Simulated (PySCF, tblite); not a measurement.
# C₂H₈F₂GeSi: geometry, infrared bands and NMR shifts

What infrared bands and NMR shifts should C₂H₈F₂GeSi (`[CH3][Ge@H]([CH2]F)[SiH2]F`) show?

Computed with tblite 0.8.0 and PySCF 2.14.0, with density-fitted response routines of our own, on a single molecule in the gas phase. Atoms count from 0, in the outputs and in this text.

## 1. The starting structure

14 atoms, charge 0, multiplicity 1; geometry from: force field or distance geometry start.

Bonds of the start (Å): C0–Ge1 1.93, Ge1–C2 1.94, C2–F3 1.37, Ge1–Si4 2.33, Si4–F5 1.68, C0–H6 1.11, C0–H7 1.11, C0–H8 1.11, Ge1–H9 1.54, C2–H10 1.12, C2–H11 1.10, Si4–H12 1.47, Si4–H13 1.48.

## 2. Geometry optimisation with GFN2-xTB

The job: settings as JSON, then the geometry in Å.

```
{"job": {"kind": "relax", "xc": "GFN2-xTB", "basis": "xTB"}, "charge": 0, "multiplicity": 1}
C     -0.730500     1.741900     0.065600
Ge     0.092200     0.126200    -0.609900
C     -1.204300    -1.317300    -0.634800
F     -1.701700    -1.519400     0.628300
Si     1.839300    -0.469900     0.806600
F      1.239500    -0.729500     2.352100
H     -1.122300     1.570300     1.088300
H      0.015400     2.568000     0.092100
H     -1.574500     2.024300    -0.598800
H      0.634800     0.365900    -2.026700
H     -2.052000    -1.034200    -1.313100
H     -0.737100    -2.244800    -1.008900
H      2.826300     0.618900     0.838300
H      2.474300    -1.700900     0.298700
```

Run with:

```sh
> OMP_NUM_THREADS=1 python probes_run.py task.json out
```

This one command runs all jobs of the session in turn.

Log:

```text
step      E/eV     max force
  0    -585.77693    1.746
  1    -585.90280    1.095
  2    -585.96401    0.734
  3    -585.98544    0.564
  4    -586.02125    0.480
  5    -586.03305    0.442
  6    -586.06343    0.411
  7    -586.07345    0.301
  8    -586.08038    0.148
  9    -586.08298    0.132
 10    -586.08495    0.097
 11    -586.08616    0.085
 12    -586.08751    0.088
 13    -586.08916    0.098
 14    -586.09081    0.082
 15    -586.09186    0.075
 16    -586.09246    0.074
 17    -586.09305    0.103
 18    -586.09389    0.126
 19    -586.09479    0.117
 20    -586.09545    0.069
 21    -586.09583    0.049
 22    -586.09615    0.048
 23    -586.09656    0.071
 24    -586.09703    0.082
 25    -586.09747    0.059
 26    -586.09782    0.062
 27    -586.09815    0.059
 28    -586.09855    0.071
 29    -586.09895    0.074
 30    -586.09924    0.048
 31    -586.09944    0.035
 32    -586.09965    0.042
 33    -586.09998    0.085
 34    -586.10053    0.125
 35    -586.10122    0.133
 36    -586.10174    0.086
 37    -586.10195    0.031
 38    -586.10201    0.017
 39    -586.10204    0.016
 40    -586.10208    0.022
 41    -586.10212    0.018
 42    -586.10214    0.014
 43    -586.10217    0.015
 44    -586.10221    0.017
 45    -586.10226    0.024
 46    -586.10230    0.022
 47    -586.10233    0.014
 48    -586.10236    0.011
 49    -586.10239    0.016
 50    -586.10244    0.026
 51    -586.10250    0.030
 52    -586.10255    0.027
 53    -586.10261    0.025
 54    -586.10269    0.038
 55    -586.10281    0.047
 56    -586.10299    0.043
 57    -586.10319    0.045
 58    -586.10338    0.033
 59    -586.10359    0.043
 60    -586.10394    0.072
 61    -586.10454    0.103
 62    -586.10550    0.134
 63    -586.10678    0.130
 64    -586.10800    0.131
 65    -586.09879    0.419
 66    -586.10948    0.067
 67    -586.10997    0.053
 68    -586.11114    0.078
 69    -586.11180    0.058
 70    -586.11258    0.077
 71    -586.11331    0.113
 72    -586.11237    0.251
 73    -586.11458    0.085
 74    -586.11550    0.069
 75    -586.11486    0.431
 76    -586.11844    0.032
 77    -586.11939    0.033
 78    -586.11343    0.516
 79    -586.12010    0.037
 80    -586.12057    0.045
 81    -586.11534    0.497
 82    -586.12134    0.047
 83    -586.12185    0.055
 84    -586.11689    0.482
 85    -586.12278    0.053
 86    -586.12337    0.058
 87    -586.11893    0.453
 88    -586.12448    0.051
 89    -586.12514    0.054
 90    -586.12110    0.425
 91    -586.12640    0.044
 92    -586.12711    0.048
 93    -586.12425    0.372
 94    -586.12848    0.045
 95    -586.12917    0.047
 96    -586.12841    0.278
 97    -586.13063    0.051
 98    -586.13123    0.056
 99    -586.13164    0.217
100    -586.13307    0.061
101    -586.13378    0.061
102    -586.13487    0.241
103    -586.13711    0.099
104    -586.13844    0.084
105    -586.13136    0.487
106    -586.14027    0.070
107    -586.14117    0.061
108    -586.14161    0.180
109    -586.14252    0.048
110    -586.14270    0.045
111    -586.14297    0.039
112    -586.14311    0.044
113    -586.14340    0.045
114    -586.14373    0.045
115    -586.14452    0.051
116    -586.14535    0.064
117    -586.14617    0.086
118    -586.14703    0.071
119    -586.14797    0.128
120    -586.14923    0.089
121    -586.14960    0.238
122    -586.15192    0.066
123    -586.15380    0.051
124    -586.15157    0.360
125    -586.15619    0.142
126    -586.15726    0.088
127    -586.15009    0.433
128    -586.15840    0.063
129    -586.15908    0.057
130    -586.15861    0.250
131    -586.16044    0.048
132    -586.16084    0.058
133    -586.16139    0.094
134    -586.16162    0.062
135    -586.16190    0.024
136    -586.16204    0.022
137    -586.16228    0.022
138    -586.16239    0.021
139    -586.16247    0.023
140    -586.16254    0.025
141    -586.16262    0.025
142    -586.16273    0.029
143    -586.16284    0.029
144    -586.16294    0.025
145    -586.16304    0.022
146    -586.16313    0.025
147    -586.16324    0.031
148    -586.16335    0.026
149    -586.16350    0.021
150    -586.16366    0.023
151    -586.16370    0.016
152    -586.16378    0.028
153    -586.16388    0.038
154    -586.16399    0.033
155    -586.16407    0.020
156    -586.16412    0.017
157    -586.16417    0.015
158    -586.16423    0.016
159    -586.16431    0.019
160    -586.16439    0.019
161    -586.16446    0.025
162    -586.16452    0.026
163    -586.16459    0.022
164    -586.16469    0.026
165    -586.16477    0.026
166    -586.16483    0.021
167    -586.16488    0.017
168    -586.16492    0.013
169    -586.16495    0.016
170    -586.16497    0.009
```

Relaxation path: (not every step is listed)

```csv
step,energy from step 0 (eV),largest force (eV/Å)
0,0.0000,1.7462
1,-0.1259,1.0948
2,-0.1871,0.7344
3,-0.2085,0.5640
4,-0.2443,0.4804
5,-0.2561,0.4422
6,-0.2865,0.4108
7,-0.2965,0.3006
8,-0.3034,0.1481
23,-0.3196,0.0714
38,-0.3251,0.0169
53,-0.3257,0.0246
68,-0.3342,0.0783
83,-0.3449,0.0554
98,-0.3543,0.0561
113,-0.3665,0.0450
128,-0.3815,0.0630
143,-0.3859,0.0286
158,-0.3873,0.0157
165,-0.3878,0.0257
166,-0.3879,0.0215
167,-0.3880,0.0173
168,-0.3880,0.0125
169,-0.3880,0.0163
170,-0.3880,0.0095
```

Close pairs (by a distance rule), those that changed most:

```csv
bond,before (Å),after (Å),change (Å)
Si4–F5,1.678,1.613,-0.065
Ge1–C2,1.940,2.003,+0.063
C0–Ge1,1.935,1.981,+0.046
C2–H10,1.122,1.091,-0.031
C0–H7,1.113,1.087,-0.027
C0–H8,1.111,1.088,-0.023
C0–H6,1.109,1.088,-0.021
Ge1–Si4,2.327,2.347,+0.020
```

The next job starts from the end point, and lists it.

## 3. Vibrational analysis with GFN2-xTB

The job: settings as JSON, then the geometry in Å.

```
{"job": {"kind": "ir", "xc": "GFN2-xTB", "basis": "xTB"}, "charge": 0, "multiplicity": 1}
C     -0.994120     1.668907     0.269883
Ge     0.167848     0.270006    -0.515451
C     -1.027991    -1.265787    -0.988637
F     -1.209926    -2.011167     0.168280
Si     1.851328    -0.552710     0.897961
F      2.638288     0.733775     1.469914
H     -1.456578     1.300341     1.182862
H     -0.422277     2.559033     0.518560
H     -1.784338     1.952725    -0.421487
H      0.634241     0.794614    -1.868447
H     -2.022090    -0.963310    -1.322524
H     -0.602913    -1.946122    -1.729286
H      2.886130    -1.328085     0.225685
H      1.341720    -1.212692     2.090520
```

Log:

```text
mode    cm-1     km/mol
  1      18.2      2.94
  2      42.1      4.45
  3      72.9      1.24
  4     101.9      1.81
  5     124.5      0.28
  6     155.6      1.32
  7     163.5      7.58
  8     254.4     25.34
  9     361.4      7.11
 10     422.2     34.95
 11     537.5      4.18
 12     568.0     44.70
 13     578.5     54.40
 14     595.0    135.08
 15     640.3    275.82
 16     693.2    116.97
 17     707.7     25.48
 18     755.3    379.66
 19     792.6     72.81
 20     803.3    132.31
 21     824.5    111.72
 22     991.7     56.87
 23    1183.0     17.00
 24    1239.3     10.03
 25    1321.4      2.75
 26    1433.9      0.95
 27    1456.0      1.02
 28    1459.6      0.47
 29    1844.4    533.20
 30    2295.3    303.40
 31    2320.5    213.00
 32    2950.3     36.44
 33    2956.9     25.29
 34    3005.9     22.87
 35    3007.9     21.90
 36    3018.9     16.81
```

The strongest bands and the atoms that carry them (share of the mass-weighted mode):

```csv
cm⁻¹,km/mol,atoms
595,135.1,H9 66 %
640,275.8,"H9 59 %, C2 13 %"
693,117.0,"H13 29 %, H12 25 %, H11 10 %, H10 10 %"
755,379.7,"H13 37 %, H12 33 %"
803,132.3,"F5 49 %, Si4 33 %"
1844,533.2,H9 99 %
2295,303.4,H12 95 %
2320,213.0,H13 95 %
```

## 4. NMR shieldings: PBE0/pcSseg-1

Settings changed since step 3:

```diff
@@ -1,2 +1,2 @@
-{"job": {"kind": "ir", "xc": "GFN2-xTB", "basis": "xTB"}, "charge": 0, "multiplicity": 1}
+{"job": {"kind": "nmr", "xc": "PBE0", "basis": "pcSseg-1"}, "charge": 0, "multiplicity": 1}
 C     -0.994120     1.668907     0.269883
```

With the program's defaults for keys left out, this is: GIAO PBE0/pcSseg-1 NMR shielding, non-relativistic, gas phase.

Log:

```text
coarse grid: 54568 points
cycle   1  E = -2646.1972074842  dE = -4.024e-01  |g| = 1.092e+00  |ddm| = 3.342e+00
cycle   2  E = -2646.0642608768  dE =  1.329e-01  |g| = 1.395e+00  |ddm| = 1.549e+00
cycle   3  E = -2646.3196048722  dE = -2.553e-01  |g| = 1.681e-01  |ddm| = 1.066e+00
cycle   4  E = -2646.3234327290  dE = -3.828e-03  |g| = 5.991e-02  |ddm| = 1.426e-01
cycle   5  E = -2646.3238410215  dE = -4.083e-04  |g| = 7.546e-03  |ddm| = 4.153e-02
cycle   6  E = -2646.3238532783  dE = -1.226e-05  |g| = 1.491e-03  |ddm| = 9.504e-03
cycle   7  E = -2646.3238538285  dE = -5.502e-07  |g| = 4.824e-04  |ddm| = 1.847e-03
final grid: 113568 points
cycle   8  E = -2646.3236899494  dE = -2.366e-08  |g| = 6.056e-04  |ddm| = 1.440e-03
cycle   9  E = -2646.3236898951  dE =  5.433e-08  |g| = 7.822e-04  |ddm| = 1.084e-03
cycle  10  E = -2646.3236900311  dE = -1.360e-07  |g| = 4.179e-05  |ddm| = 6.020e-04
cycle  11  E = -2646.3236900314  dE = -2.956e-10  |g| = 7.773e-06  |ddm| = 3.092e-05
converged SCF energy = -2646.3236900314

GIAO shielding tensors (ppm)
atom      isotropic    diamagn.    paramagn.     s11        s22        s33       span
  0 C      191.997     251.206     -59.209    185.494    193.295    197.202     11.708
  1 Ge    1508.033    2759.002   -1250.969   1422.383   1533.871   1567.844    145.461
  2 C      101.870     246.593    -144.723     46.929     83.555    175.125    128.196
  3 F      456.232     475.914     -19.682    391.277    485.947    491.471    100.194
  4 Si     336.054     876.353    -540.299    250.278    318.316    439.566    189.288
  5 F      435.827     466.449     -30.622    387.765    443.199    476.518     88.754
  6 H       30.860      31.121      -0.260     25.711     28.298     38.573     12.862
  7 H       31.071      30.016       1.056     25.408     28.247     39.558     14.150
  8 H       31.160      30.115       1.045     25.978     27.837     39.664     13.686
  9 H       27.466      30.353      -2.887     21.222     22.237     38.938     17.716
 10 H       26.553      29.849      -3.296     21.652     27.181     30.825      9.173
 11 H       26.532      29.504      -2.973     21.471     27.206     30.918      9.448
 12 H       25.803      27.535      -1.732     21.838     25.031     30.541      8.704
 13 H       25.890      27.988      -2.098     21.793     25.693     30.184      8.391
```

Run time: 43 s. Hardware: 1 thread of Arm Neoverse N1, shared host; peak memory 0.84 GiB.

The references, computed at this level on geometries of the same kind, shield at (ppm): ¹H TMS 31.72, ¹³C TMS 186.9, ²⁹Si TMS 349.2, ¹⁹F CFCl3 170.9, ⁷³Ge GeMe4 1331. Their shielding less the atom's gives the shift. The references are single molecules in the gas phase, so shifts against H2O, NH3, PH3, H3PO4 or CFCl3 are not on the usual liquid scales and can be off by tens of ppm. Atoms listed in one row are averaged.

```csv
atoms,environment,σ (ppm),δ (ppm)
C2,sp3 CH2 bonded to F and Ge,101.9,85.1
C0,methyl carbon bonded to Ge,192.0,-5.1
H12,"hydrogen on a silicon bonded to F, Ge",25.80,5.91
H13,"hydrogen on a silicon bonded to F, Ge",25.89,5.83
H11,hydrogen on an sp3 CH2 bonded to F and Ge,26.53,5.19
H10,hydrogen on an sp3 CH2 bonded to F and Ge,26.55,5.16
H9,"hydrogen on a germanium bonded to 2 C, Si",27.47,4.25
"H6, H7, H8",hydrogen on a methyl carbon bonded to Ge,31.03,0.69
Ge1,"germanium bonded to 2 C, Si, H",1508,-177
F5,fluorine bonded to Si,435.8,-264.9
F3,fluorine on an sp3 carbon,456.2,-285.3
Si4,"silicon bonded to F, Ge, 2 H",336.1,13.1
```

The run also stored atomic charges by several schemes (e):

```csv
atoms,Mulliken,IAO,Hirshfeld,ESP fit
C0,-0.53,-0.66,-0.20,-0.39
Ge1,0.00,0.47,0.28,0.29
C2,-0.08,-0.20,-0.06,-0.04
F3,-0.35,-0.33,-0.13,-0.24
Si4,0.91,0.84,0.35,0.51
F5,-0.43,-0.55,-0.21,-0.30
```

Mayer bond orders: C0–Ge1 1.02, Ge1–C2 0.90, C2–F3 0.83, Ge1–Si4 0.87, Si4–F5 0.90.

## 5. Outcome

```
                                                              quantity                                   value
                             strongest single infrared mode (GFN2-xTB)                   1844 cm⁻¹, 533 km/mol
                                          zero-point energy (GFN2-xTB)                           56.8 kcal/mol
                                ¹³C shifts against TMS (PBE0/pcSseg-1)                          85.1, -5.1 ppm
¹H shifts against TMS (PBE0/pcSseg-1, means over atoms taken as alike)  5.91, 5.83, 5.19, 5.16, 4.25, 0.69 ppm
                             ⁷³Ge shifts against GeMe4 (PBE0/pcSseg-1)                                -177 ppm
                              ¹⁹F shifts against CFCl3 (PBE0/pcSseg-1)                      -264.9, -285.3 ppm
                               ²⁹Si shifts against TMS (PBE0/pcSseg-1)                                13.1 ppm
```

What this shows: Over 170 steps the energy fell by 0.388 eV; of the close pairs, Si4–F5 changed most, 1.678 to 1.613 Å. All 36 modes are real, so the xTB geometry is a minimum. The strongest single mode, at 1844 cm⁻¹, moves mainly H9. GFN2-xTB is a fitted tight-binding method: band positions and strengths are rough. Its intensities can rank the bands wrongly. The most deshielded carbon is C2 (sp3 CH2 bonded to F and Ge), at 85.1 ppm: deshielded by the electronegative neighbour. At PBE0/pcSseg-1: Shielding is most anisotropic at Si4 (span 189 ppm, paramagnetic term -540 ppm). Spin-orbit coupling is left out, which matters for shieldings and couplings at and beside the heavy atoms.
